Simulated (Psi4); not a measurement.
**HSE06/def2-SVP (core potential) run of SnNH4F (SMILES [NH2][SnH2][F])**

What is the vertical ionisation energy of SnNH4F at HSE06/def2-SVP (core potential)? 

Program for the calculation: Psi4 1.11.

## (1) The system as given

The species is SnNH4F (7 atoms), meant as a singlet with charge 0. As SMILES, `[NH2][SnH2][F]`. Geometry: relaxed at PBE0-D4/def2-TZVP. This is one conformer, not always the lowest.

Bond lengths: N1–Sn2 1.995 Å, Sn2–F3 1.926 Å, N1–H4 1.008 Å, N1–H5 1.008 Å, Sn2–H6 1.699 Å, Sn2–H7 1.699 Å. Angles: N1–Sn2–F3 105.2°, N1–Sn2–H6 111.6°, N1–Sn2–H7 111.8°, F3–Sn2–H6 103.8°, F3–Sn2–H7 103.8°, Sn2–N1–H4 117.7°, Sn2–N1–H5 117.8°, H6–Sn2–H7 119.0°, H4–N1–H5 110.3°.

## (2) Energy and forces at HSE06/def2-SVP (core potential)

job.dat

```
memory 2200 MB

molecule m {
  0 1
  N
  Sn 1 R2
  F 2 R3 1 A3
  H 1 R4 2 A4 3 D4
  H 1 R5 4 A5 2 D5
  H 2 R6 3 A6 1 D6
  H 2 R7 6 A7 3 D7

  R2 = 1.994971
  R3 = 1.925569
  A3 = 105.17382
  R4 = 1.008162
  A4 = 117.73823
  D4 = 112.38089
  R5 = 1.008049
  A5 = 110.28545
  D5 = -139.07396
  R6 = 1.699426
  A6 = 103.84439
  D6 = 117.41838
  R7 = 1.699475
  A7 = 119.00439
  D7 = -114.652
  units angstrom
  symmetry c1
  no_reorient
  no_com
}

set {
  basis                def2-SVP
  puream               true
  e_convergence        1e-09
  d_convergence        1e-08
  scf_type             pk
  dft_radial_points    99
  dft_spherical_points 590
}

E, wfn = gradient("hse06", return_wfn=True)
oeprop(wfn, "LOWDIN_CHARGES", "WIBERG_LOWDIN_INDICES", "MULLIKEN_CHARGES", title="HSE06")
```

On the command line:

```bash
psi4 -n 1 job.dat job.out
```

job.out, cut to the lines that bear on the results:

```text
[...]
    !!!  WARNING: ECP capability is in beta. Please check occupations closely.  !!!
[...]
  Running in c1 symmetry.
[...]
  Nuclear repulsion =  145.283363463681155
[...]
  Multiplicity = 1
[...]
  Nalpha       = 21
  Nbeta        = 21
[...]
    Number of basis functions: 74
[...]
   @RKS iter   1:  -370.69935992806950   -1.33313e+00   1.19424e-02 ADIIS/DIIS
[...]
   @RKS iter  11:  -371.03461280540921   -4.54747e-12   5.97959e-09 DIIS
[...]
    Orbital Energies [Eh]
    ---------------------
    Doubly Occupied:
       1A    -24.681130     2A    -14.365265     3A     -5.149127
       4A     -3.483425     5A     -3.481834     6A     -3.481338
       7A     -1.113879     8A     -1.053371     9A     -1.048784
      10A     -1.045339    11A     -1.044740    12A     -1.018933
      13A     -0.828833    14A     -0.522328    15A     -0.483578
      16A     -0.386985    17A     -0.374922    18A     -0.371004
      19A     -0.336031    20A     -0.319649    21A     -0.257680
[...]
  @RKS Final Energy:  -371.03461280540921
   => Energetics <=
    Nuclear Repulsion Energy =            145.2833634636811553
    One-Electron Energy =                -882.5023125984182570
    Two-Electron Energy =                 394.8659593418814211
    DFT Exchange-Correlation Energy =     -28.6816230125534659
    Empirical Dispersion Energy =           0.0000000000000000
    VV10 Nonlocal Energy =                  0.0000000000000000
    Total Energy =                       -371.0346128054092105
[...]
 Multipole Moments:
 ------------------------------------------------------------------------------------
     Multipole            Electronic (a.u.)      Nuclear  (a.u.)        Total (a.u.)
 ------------------------------------------------------------------------------------
 L = 1.  Multiply by 2.5417464519 to convert [e a0] to [Debye]
 Dipole X            :         -0.0022684            0.0048132            0.0025448
 Dipole Y            :         12.6279038          -11.1984498            1.4294540
 Dipole Z            :         13.1292694          -13.5996154           -0.4703460
 Magnitude           :                                                    1.5048490
[...]
  -Total Gradient:
     Atom            X                  Y                   Z
    ------   -----------------  -----------------  -----------------
       1        0.000104173921     0.001920061765     0.001440189107
       2       -0.000004193950    -0.006311898104    -0.002576459803
       3        0.000007984281     0.010326907927    -0.003170465071
       4        0.004885774027    -0.001463440765     0.002964669841
       5       -0.004987393802    -0.001446013735     0.003008238394
       6        0.002064548845    -0.001483239317    -0.000881330010
       7       -0.002069011664    -0.001482657130    -0.000888109424
[...]
  Mulliken Charges: (a.u.)
   Center  Symbol    Alpha    Beta     Spin     Total
       1     N     3.72945  3.72945  0.00000 -0.45889
       2    SN    10.58915 10.58915  0.00000  0.82169
       3     F     4.72426  4.72426  0.00000 -0.44851
       4     H     0.42976  0.42976  0.00000  0.14049
       5     H     0.42977  0.42977  0.00000  0.14047
       6     H     0.54878  0.54878  0.00000 -0.09755
       7     H     0.54884  0.54884  0.00000 -0.09769
   Total alpha = 21.00000, Total beta = 21.00000, Total charge = -0.00000
  Lowdin Charges: (a.u.)
[...]
```

Run time: 22 s. Hardware: 1 thread of AMD EPYC 9B45 (Zen 5), shared host; peak memory 0.98 GiB.

## (3) The doublet cation: a single-point energy at UHSE06/def2-SVP (core potential)

input.dat

```
memory 2200 mb

molecule system {
  1 2
  N     -0.824600     0.088300    -0.943000
  Sn     0.497700    -0.065100     0.542900
  F      0.233900    -1.827500     1.272400
  H     -1.584200     0.741400    -0.829600
  H     -0.469500     0.125500    -1.885700
  H      0.113100     0.971100     1.833800
  H      2.094900    -0.101800    -0.036600
  symmetry c1
}

set globals {
  basis def2-SVP
  reference uks
  puream true
  e_convergence 1e-09
  d_convergence 1e-08
  scf_type pk
  dft_radial_points 99
  dft_spherical_points 590
  maxiter 100
}

e_tot, wfn = energy("hse06", return_wfn=True)
print_variables()
```

On the command line:

```bash
psi4 -i input.dat -o output.dat -n 1
```

output.dat, cut to the lines that bear on the results:

```text
[...]
    !!!  WARNING: ECP capability is in beta. Please check occupations closely.  !!!
[...]
  Running in c1 symmetry.
[...]
  Nuclear repulsion =  145.283382765587589
[...]
  Multiplicity = 2
[...]
  Nalpha       = 21
  Nbeta        = 20
[...]
    Number of basis functions: 74
[...]
   @UKS iter   1:  -370.27583305617566   -9.03768e-01   1.14958e-02 ADIIS/DIIS
[...]
   @UKS iter  17:  -370.67440980726286   -1.19371e-12   2.45711e-09 DIIS
[...]
   @S^2 Observed:                7.546958746E-01
[...]
    Orbital Energies [Eh]
    ---------------------
    Alpha Occupied:
       1A    -24.890550     2A    -14.748248     3A     -5.382297
       4A     -3.719661     5A     -3.714855     6A     -3.711092
       7A     -1.330587     8A     -1.297580     9A     -1.280901
      10A     -1.278836    11A     -1.275194    12A     -1.240922
      13A     -1.187544    14A     -0.819878    15A     -0.788104
      16A     -0.682478    17A     -0.649324    18A     -0.574865
      19A     -0.572903    20A     -0.547418    21A     -0.522879
    Alpha Virtual:
      22A     -0.243561    23A     -0.214079    24A     -0.183819
      25A     -0.136069    26A     -0.128874    27A     -0.118267
[...]
  @UKS Final Energy:  -370.67440980726286
   => Energetics <=
    Nuclear Repulsion Energy =            145.2833827655875893
    One-Electron Energy =                -872.0381747540043307
    Two-Electron Energy =                 384.5001680817638317
    DFT Exchange-Correlation Energy =     -28.4197859006099520
    Empirical Dispersion Energy =           0.0000000000000000
    VV10 Nonlocal Energy =                  0.0000000000000000
    Total Energy =                       -370.6744098072628617
[...]
 Multipole Moments:
 ------------------------------------------------------------------------------------
     Multipole            Electronic (a.u.)      Nuclear  (a.u.)        Total (a.u.)
 ------------------------------------------------------------------------------------
 L = 1.  Multiply by 2.5417464519 to convert [e a0] to [Debye]
 Dipole X            :         11.5697761          -12.6133992           -1.0436231
 Dipole Y            :         11.1944311           -9.3422708            1.8521603
 Dipole Z            :          5.8284209           -7.9986764           -2.1702555
 Magnitude           :                                                    3.0380349
[...]
```

It took 32 s on 1 thread of AMD EPYC 9B45 (Zen 5), shared host; peak memory 0.98 GiB.

## (4) Outcome

Level: HSE06/def2-SVP (core potential).

| quantity | value |
| --- | --- |
| singlet SnNH4F: total energy | -371.03461 Eh |
| singlet SnNH4F: dipole moment | 3.82 D |
| singlet SnNH4F: HOMO energy | -7.01 eV |
| singlet SnNH4F: LUMO energy | -0.16 eV |
| singlet SnNH4F: HOMO–LUMO gap | 6.86 eV |
| singlet SnNH4F: largest force on an atom | 0.555 eV/Å |
| doublet cation: total energy | -370.67441 Eh |
| doublet cation: HOMO energy (highest over α and β) | -14.14 eV |
| doublet cation: LUMO energy (lowest over α and β) | -12.52 eV |
| doublet cation: ⟨S²⟩ | 0.755 |
| vertical ionisation energy (to the doublet cation) | 9.802 eV |

In words: The vertical ionisation energy comes to 9.80 eV (946 kJ/mol). The largest force (singlet SnNH4F) is 0.56 eV/Å: the shape isn't a stationary point for this species at this level. The negative HOMO energy of the first species, 7.01 eV, lies 2.79 eV below that difference.
